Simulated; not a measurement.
# NaTl: the cost of one run

Computed with an electronic-structure code (DFT PBE, scalar-relativistic, plane waves, PAW, unless a step's input says otherwise).

## (1) The starting structure

It takes space group Cmmm (No. 65, orthorhombic). Conventional cell: a = 3.811 Å, b = 5.677 Å, c = 6.074 Å, α = 90.00°, β = 90.00°, γ = 90.00°. Around Na (site symmetry mmm) lie 2 Tl at 3.04 Å and 4 Na at 3.42 Å. Tl (site symmetry mmm) is surrounded by 2 Na at 3.04 Å and 4 Tl at 3.42 Å.

As a file:

```xyz
2
Lattice="1.9056 -2.8386 0.0000 1.9056 2.8386 0.0000 0.0000 0.0000 6.0744" Properties=species:S:1:pos:R:3 pbc="T T T"
Na    1.9056    0.0000    0.0000
Tl    1.9056    0.0000    3.0372
```

A structure generator made this guess: random cell by space group and Wyckoff sites (Cmmm, No. 65). Its size is a rough estimate.

## (2) The guess as it stands, on a coarse mesh

Contents of input.yaml:

```yaml
crystal:
  lattice:
    - [1.9056397, -2.83863651, 0.0]
    - [1.9056397, 2.83863651, 0.0]
    - [0.0, 0.0, 6.07435684]
  atoms:
    - { symbol: Na, position: [0.5, 0.5, 0.0] }
    - { symbol: Tl, position: [0.5, 0.5, 0.5] }
basis:
  ecutwfc: 420
kpoints:
  mp_grid: { grid: [6, 6, 4] }
hamiltonian:
  xc: pbe
scf:
  occupations: { method: gaussian, width: 0.1 }
  lower_state_search: "off"
output:
  forces: true
  stress: true
  eigenvalues: true
```

On the command line:

```console
$ dft run input.yaml --threads 1 --pin off --max-ram 2560MiB --backend cpu --events-out ev --progress --plain --runs-dir out
```

**Question.** How long does this run take on 1 thread of Intel Xeon 6975P-C (Granite Rapids), shared host, and how much memory does it need?

About 1.2 s, with a peak of 0.37 GiB.
